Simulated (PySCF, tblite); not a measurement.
# C₅H₈BBrO₂: geometry, infrared bands and NMR shifts

Aim: predict the infrared bands and NMR shifts of C₅H₈BBrO₂ (`CCOB(O)C1=C[C@@H]1Br`).

The runs use tblite 0.8.0 and PySCF 2.14.0, with density-fitted response routines of our own; the level of theory stands in each step. All values are computed, except where a source is named. Atoms count from 0, in the outputs and in this text.

### 1 The starting structure

17 atoms, charge 0, multiplicity 1; geometry from: force field or distance geometry start.

Bonds of the start (Å): C0–C1 1.50, C1–O2 1.39, O2–B3 1.45, B3–O4 1.49, B3–C5 1.57, C5–C6 1.33, C6–C7 1.49, C7–Br8 1.92, C7–C5 1.51, C0–H9 1.10, C0–H10 1.11, C0–H11 1.12, C1–H12 1.11, C1–H13 1.10, O4–H14 0.98, C6–H15 1.09, C7–H16 1.10.

### 2 Relaxing the molecule with GFN2-xTB

What the job is given:

```
{"job": {"kind": "relax", "xc": "GFN2-xTB", "basis": "xTB"}, "charge": 0, "multiplicity": 1}
C     -2.918300     0.772800    -0.459000
C     -1.894000    -0.163300     0.104500
O     -0.612200     0.249400    -0.239900
B      0.423300    -0.622800     0.279500
O      0.098000    -1.414500     1.502900
C      1.921400    -0.282400    -0.028100
C      3.214800    -0.583500    -0.141900
C      2.851500     0.829500    -0.443800
Br     3.407200     2.131100     0.853100
H     -3.884900     0.259600    -0.582600
H     -2.986900     1.645000     0.220700
H     -2.495100     1.132600    -1.429900
H     -2.094100    -1.163900    -0.320400
H     -1.980200    -0.210500     1.202200
H      0.184700    -2.370300     1.307800
H      3.978900    -1.357000    -0.040600
H      2.778900     1.160100    -1.495500
```

Launch:

```sh
> OMP_NUM_THREADS=1 python probes_run.py task.json out
```

This one command runs all jobs of the session in turn.

Log:

```text
step      E/eV     max force
  0    -766.94954    3.739
  1    -767.39851    1.977
  2    -767.60783    1.675
  3    -767.67286    1.082
  4    -767.70494    0.677
  5    -767.72661    0.539
  6    -767.75491    0.542
  7    -767.77440    0.594
  8    -767.80559    0.677
  9    -767.83935    0.655
 10    -767.89047    0.670
 11    -767.94082    0.652
 12    -767.98863    0.911
 13    -767.96983    2.609
 14    -768.03393    1.194
 15    -768.06421    0.482
 16    -768.08211    0.291
 17    -768.10266    0.304
 18    -768.10753    0.162
 19    -768.11330    0.152
 20    -768.11660    0.144
 21    -768.11990    0.162
 22    -768.12303    0.173
 23    -768.12646    0.128
 24    -768.12952    0.134
 25    -768.13232    0.143
 26    -768.13485    0.136
 27    -768.13696    0.116
 28    -768.13857    0.109
 29    -768.14006    0.099
 30    -768.14169    0.094
 31    -768.14325    0.100
 32    -768.14441    0.088
 33    -768.14529    0.074
 34    -768.14615    0.074
 35    -768.14710    0.078
 36    -768.14796    0.073
 37    -768.14868    0.084
 38    -768.14938    0.068
 39    -768.15015    0.071
 40    -768.15087    0.063
 41    -768.15145    0.061
 42    -768.15193    0.045
 43    -768.15244    0.055
 44    -768.15298    0.054
 45    -768.15349    0.067
 46    -768.15401    0.076
 47    -768.15475    0.087
 48    -768.15583    0.088
 49    -768.15714    0.083
 50    -768.15828    0.085
 51    -768.15931    0.077
 52    -768.16023    0.096
 53    -768.16130    0.085
 54    -768.16226    0.067
 55    -768.16292    0.042
 56    -768.16325    0.044
 57    -768.16378    0.054
 58    -768.16415    0.046
 59    -768.16444    0.042
 60    -768.16471    0.042
 61    -768.16505    0.051
 62    -768.16530    0.057
 63    -768.16546    0.025
 64    -768.16553    0.019
 65    -768.16559    0.016
 66    -768.16565    0.017
 67    -768.16573    0.020
 68    -768.16580    0.019
 69    -768.16586    0.017
 70    -768.16593    0.019
 71    -768.16600    0.019
 72    -768.16605    0.016
 73    -768.16610    0.017
 74    -768.16614    0.016
 75    -768.16620    0.019
 76    -768.16627    0.019
 77    -768.16634    0.028
 78    -768.16641    0.028
 79    -768.16648    0.023
 80    -768.16655    0.026
 81    -768.16662    0.018
 82    -768.16667    0.013
 83    -768.16671    0.014
 84    -768.16674    0.015
 85    -768.16676    0.011
 86    -768.16678    0.007
```

Relaxation path: (not every step is listed)

| step | energy from step 0 (eV) | largest force (eV/Å) |
| --- | --- | --- |
| 0 | 0.0000 | 3.7391 |
| 1 | -0.4490 | 1.9770 |
| 2 | -0.6583 | 1.6748 |
| 3 | -0.7233 | 1.0816 |
| 4 | -0.7554 | 0.6771 |
| 5 | -0.7771 | 0.5393 |
| 6 | -0.8054 | 0.5417 |
| 7 | -0.8249 | 0.5935 |
| 8 | -0.8561 | 0.6770 |
| 15 | -1.1147 | 0.4824 |
| 22 | -1.1735 | 0.1725 |
| 29 | -1.1905 | 0.0993 |
| 36 | -1.1984 | 0.0732 |
| 43 | -1.2029 | 0.0549 |
| 50 | -1.2087 | 0.0851 |
| 57 | -1.2142 | 0.0539 |
| 64 | -1.2160 | 0.0188 |
| 71 | -1.2165 | 0.0190 |
| 78 | -1.2169 | 0.0276 |
| 81 | -1.2171 | 0.0176 |
| 82 | -1.2171 | 0.0130 |
| 83 | -1.2172 | 0.0145 |
| 84 | -1.2172 | 0.0148 |
| 85 | -1.2172 | 0.0115 |
| 86 | -1.2172 | 0.0071 |

Close pairs (by a distance rule), those that changed most:

| bond | before (Å) | after (Å) | change (Å) |
| --- | --- | --- | --- |
| B3–O4 | 1.493 | 1.360 | -0.133 |
| O2–B3 | 1.450 | 1.339 | -0.111 |
| C7–Br8 | 1.920 | 1.968 | +0.049 |
| C0–H11 | 1.119 | 1.087 | -0.032 |
| C6–H15 | 1.092 | 1.062 | -0.030 |
| C1–O2 | 1.390 | 1.417 | +0.027 |
| C7–H16 | 1.105 | 1.080 | -0.025 |
| O4–H14 | 0.979 | 0.955 | -0.024 |

The final coordinates are the input of the step that follows.

### 3 Harmonic vibrations with GFN2-xTB

What the job is given:

```
{"job": {"kind": "ir", "xc": "GFN2-xTB", "basis": "xTB"}, "charge": 0, "multiplicity": 1}
C     -2.801988     0.903757    -0.497499
C     -1.979034    -0.228228     0.097896
O     -0.605333     0.012889    -0.154344
B      0.374883    -0.734024     0.369769
O      0.099950    -1.789572     1.182450
C      1.833575    -0.336271    -0.001940
C      3.120762    -0.586179    -0.110988
C      2.719433     0.790881    -0.427862
Br     3.108824     2.229295     0.857881
H     -3.857233     0.733311    -0.303897
H     -2.506811     1.850987    -0.054472
H     -2.639998     0.958937    -1.570684
H     -2.257766    -1.188622    -0.351707
H     -2.141822    -0.301656     1.179102
H      0.849477    -2.268623     1.530930
H      3.951450    -1.243848    -0.032253
H      2.724631     1.208998    -1.423369
```

Log:

```text
mode    cm-1     km/mol
  1     -24.7      0.64
  2       8.6      1.44
  3      47.9      0.88
  4      87.2      2.66
  5     140.8      3.81
  6     173.9      3.96
  7     219.5      2.03
  8     284.6      0.93
  9     327.0      5.24
 10     356.6      4.76
 11     399.0      0.99
 12     444.3      4.98
 13     527.8     23.96
 14     531.0     71.74
 15     602.4     87.10
 16     695.4      6.40
 17     719.9     22.11
 18     820.5      3.11
 19     882.0     41.02
 20     923.2     28.59
 21     950.6     11.60
 22     967.9    131.07
 23    1000.4     19.55
 24    1087.3     11.62
 25    1109.9      1.88
 26    1141.0     12.46
 27    1171.0    134.48
 28    1189.0    344.47
 29    1223.0     83.61
 30    1248.9      1.55
 31    1305.6    446.57
 32    1343.0     63.83
 33    1401.1      1.88
 34    1474.3      0.98
 35    1475.8      3.45
 36    1493.8      3.87
 37    1801.1     62.01
 38    2904.1     40.09
 39    2927.6     39.60
 40    3042.5     16.08
 41    3048.9     23.16
 42    3050.0     26.40
 43    3053.8     25.32
 44    3232.5      0.84
 45    3655.3     20.53
```

Which atoms move in the most intense modes:

| cm⁻¹ | km/mol | atoms |
| --- | --- | --- |
| 531 | 71.7 | H14 85 % |
| 602 | 87.1 | B3 47 %, C5 25 %, C7 11 % |
| 968 | 131.1 | H14 53 %, O2 14 % |
| 1171 | 134.5 | C7 50 %, C6 24 %, C5 14 % |
| 1189 | 344.5 | B3 49 %, O4 14 %, H16 13 % |
| 1223 | 83.6 | H16 80 % |
| 1306 | 446.6 | B3 44 %, O2 21 %, H13 11 %, C1 10 % |
| 1343 | 63.8 | H12 27 %, H13 25 %, B3 17 %, C1 11 % |

### 4 Nuclear shieldings: PBE0/pcSseg-1

The job, as its differences from that of step 3:

```diff
@@ -1,2 +1,2 @@
-{"job": {"kind": "ir", "xc": "GFN2-xTB", "basis": "xTB"}, "charge": 0, "multiplicity": 1}
+{"job": {"kind": "nmr", "xc": "PBE0", "basis": "pcSseg-1"}, "charge": 0, "multiplicity": 1}
 C     -2.801988     0.903757    -0.497499
```

With the program's defaults for keys left out, this is: GIAO PBE0/pcSseg-1 NMR shielding, non-relativistic, gas phase.

Log:

```text
coarse grid: 68552 points
cycle   1  E = -2943.6516250825  dE =  1.513e-01  |g| = 1.060e+00  |ddm| = 3.700e+00
cycle   2  E = -2943.5316983298  dE =  1.199e-01  |g| = 1.215e+00  |ddm| = 1.358e+00
cycle   3  E = -2943.7803364658  dE = -2.486e-01  |g| = 2.375e-01  |ddm| = 9.407e-01
cycle   4  E = -2943.7891547841  dE = -8.818e-03  |g| = 6.519e-02  |ddm| = 1.650e-01
cycle   5  E = -2943.7898447191  dE = -6.899e-04  |g| = 2.659e-02  |ddm| = 6.545e-02
cycle   6  E = -2943.7899922422  dE = -1.475e-04  |g| = 6.693e-03  |ddm| = 2.324e-02
cycle   7  E = -2943.7900024846  dE = -1.024e-05  |g| = 1.457e-03  |ddm| = 7.135e-03
cycle   8  E = -2943.7900029239  dE = -4.393e-07  |g| = 7.503e-04  |ddm| = 1.911e-03
final grid: 145720 points
cycle   9  E = -2943.7900416156  dE =  1.960e-07  |g| = 1.243e-03  |ddm| = 1.708e-03
cycle  10  E = -2943.7900409399  dE =  6.756e-07  |g| = 2.150e-03  |ddm| = 2.345e-03
cycle  11  E = -2943.7900419419  dE = -1.002e-06  |g| = 1.443e-04  |ddm| = 1.528e-03
cycle  12  E = -2943.7900419468  dE = -4.836e-09  |g| = 2.052e-05  |ddm| = 1.117e-04
cycle  13  E = -2943.7900419468  dE = -8.458e-11  |g| = 3.003e-06  |ddm| = 1.508e-05
converged SCF energy = -2943.7900419468

GIAO shielding tensors (ppm)
atom      isotropic    diamagn.    paramagn.     s11        s22        s33       span
  0 C      168.202     245.405     -77.203    151.776    167.501    185.329     33.553
  1 C      123.746     242.076    -118.330     96.024    110.224    164.990     68.965
  2 O      194.104     398.237    -204.133     64.631    229.634    288.049    223.418
  3 B       78.817     194.721    -115.904     57.203     85.363     93.885     36.682
  4 O      204.409     386.888    -182.479     93.165    236.602    283.460    190.294
  5 C       49.952     246.243    -196.291    -87.435     49.310    187.983    275.418
  6 C       44.303     263.250    -218.947   -101.073     54.845    179.137    280.210
  7 C      144.911     246.043    -101.132     94.230    100.601    239.902    145.672
  8 Br    2048.410    3123.277   -1074.868   1317.887   1756.971   3070.371   1752.484
  9 H       30.619      26.221       4.398     26.432     27.746     37.679     11.247
 10 H       30.032      29.038       0.995     26.208     28.665     35.223      9.015
 11 H       30.058      28.830       1.228     26.544     28.167     35.465      8.921
 12 H       27.465      29.014      -1.548     22.104     28.116     32.176     10.072
 13 H       27.264      29.330      -2.066     22.074     28.490     31.226      9.153
 14 H       27.039      31.039      -4.000     20.997     24.623     35.499     14.502
 15 H       23.629      34.206     -10.577     19.714     24.942     26.232      6.518
 16 H       27.563      29.636      -2.073     20.294     24.975     37.420     17.126
```

It took 83 s on 1 thread of Arm Neoverse N1, shared host; peak memory 0.9 GiB.

The references, computed at this level on geometries of the same kind, shield at (ppm): ¹H TMS 31.72, ¹³C TMS 186.9, ¹⁷O H2O 336.1, ¹¹B BF3·OEt2 100.1, ⁷⁹Br HBr 2622. Their shielding less the atom's gives the shift. The references are single molecules in the gas phase, so shifts against H2O, NH3, PH3, H3PO4 or CFCl3 are not on the usual liquid scales and can be off by tens of ppm. Atoms listed in one row are averaged.

| atoms | environment | σ (ppm) | δ (ppm) | δ scaled to CDCl3 |
| --- | --- | --- | --- | --- |
| C6 | alkene CH | 44.3 | 142.6 | 137.3 |
| C5 | fully substituted alkene carbon | 50.0 | 137.0 | 131.8 |
| C1 | sp3 CH2 bonded to O | 123.7 | 63.2 | 59.7 |
| C7 | three-membered-ring carbon bearing a halogen | 144.9 | 42.0 | 24.2 |
| C0 | methyl carbon | 168.2 | 18.7 | 16.4 |
| H15 | hydrogen on an alkene CH | 23.63 | 8.09 | 7.73 |
| H14 | hydrogen on an oxygen bonded to B | 27.04 | 4.68 | – |
| H13 | hydrogen on an sp3 CH2 bonded to O | 27.26 | 4.45 | 4.30 |
| H12 | hydrogen on an sp3 CH2 bonded to O | 27.47 | 4.25 | 4.11 |
| H16 | hydrogen on a three-membered-ring carbon bearing a halogen | 27.56 | 4.15 | 4.02 |
| H9, H10, H11 | hydrogen on a methyl carbon | 30.24 | 1.48 | 1.50 |
| O2 | oxygen bonded to C, B | 194.1 | 142.0 | – |
| O4 | oxygen bonded to B, H | 204.4 | 131.7 | – |
| B3 | boron bonded to C, 2 O | 78.8 | 21.3 | – |
| Br8 | bromine bonded to C | 2048 | 574 | – |

The scaled column applies a straight-line fit of computed shieldings to shifts measured in CDCl3, with any fitted terms for Cl, Br or S neighbours (root-mean-square error 0.16 ppm for H, 1.9 ppm for C).

The run also stored atomic charges by several schemes (e):

| atoms | Mulliken | IAO | Hirshfeld | ESP fit |
| --- | --- | --- | --- | --- |
| C0 | -0.27 | -0.42 | -0.12 | -0.47 |
| C1 | 0.01 | -0.04 | 0.02 | 0.30 |
| O2 | -0.49 | -0.39 | -0.17 | -0.43 |
| B3 | 0.60 | 0.48 | 0.25 | 0.83 |
| O4 | -0.40 | -0.55 | -0.25 | -0.76 |
| C5 | -0.12 | -0.11 | -0.07 | -0.34 |
| C6 | -0.06 | -0.12 | -0.03 | -0.01 |
| C7 | -0.15 | -0.15 | -0.04 | -0.25 |
| Br8 | -0.19 | -0.13 | -0.12 | -0.14 |

Mayer bond orders: C0–C1 1.07, C1–O2 0.85, O2–B3 1.25, B3–O4 1.22, B3–C5 0.87, C5–C6 1.60, C6–C7 0.98, C7–Br8 0.95, C7–C5 0.91.

Ring of atoms C5, C6, C7: NICS(0) -28.7, NICS(1) -8.1, NICS(1)zz -16.4 ppm (means of both faces; NICS(1) differs between them: -9.9 and -6.4).

The two faces differ (NICS(1)zz -12.4 and -20.4 ppm).

In rings of three or four atoms NICS is ruled by the nearby σ bonds, so it says little on aromaticity.

### 5 Results

| quantity | value |
| --- | --- |
| strongest single infrared mode (GFN2-xTB) | 1306 cm⁻¹, 447 km/mol |
| zero-point energy (GFN2-xTB) | 77.9 kcal/mol |
| ¹³C shifts against TMS (PBE0/pcSseg-1) | 142.6, 137.0, 63.2, 42.0, 18.7 ppm |
| ¹H shifts against TMS (PBE0/pcSseg-1, means over atoms taken as alike) | 8.09, 4.68, 4.45, 4.25, 4.15, 1.48 ppm |
| ¹⁷O shifts against H2O (PBE0/pcSseg-1) | 142.0, 131.7 ppm |
| ¹¹B shifts against BF3·OEt2 (PBE0/pcSseg-1) | 21.3 ppm |
| ⁷⁹Br shifts against HBr (PBE0/pcSseg-1) | 574 ppm |

What this shows: Relaxing lowered the energy by 1.217 eV in 86 steps; the close pair that moved most is B3–O4, from 1.493 to 1.360 Å. The lowest mode is imaginary (25i cm⁻¹), so the xTB geometry is not a minimum. The strongest single mode, at 1306 cm⁻¹, is carried by B3, O2, H13, C1. GFN2-xTB is a fitted tight-binding method: band positions and strengths are rough. Its intensities can rank the bands wrongly. C7 stands next to heavy halogen, whose spin-orbit shielding this run leaves out, so the computed shift lies too far downfield, most of all for carbon beside Br or I. At PBE0/pcSseg-1: The widest tensor belongs to Br8: span 1752 ppm, with a paramagnetic part of -1075 ppm. Spin-orbit coupling is left out, which matters for shieldings and couplings at and beside the heavy atoms.
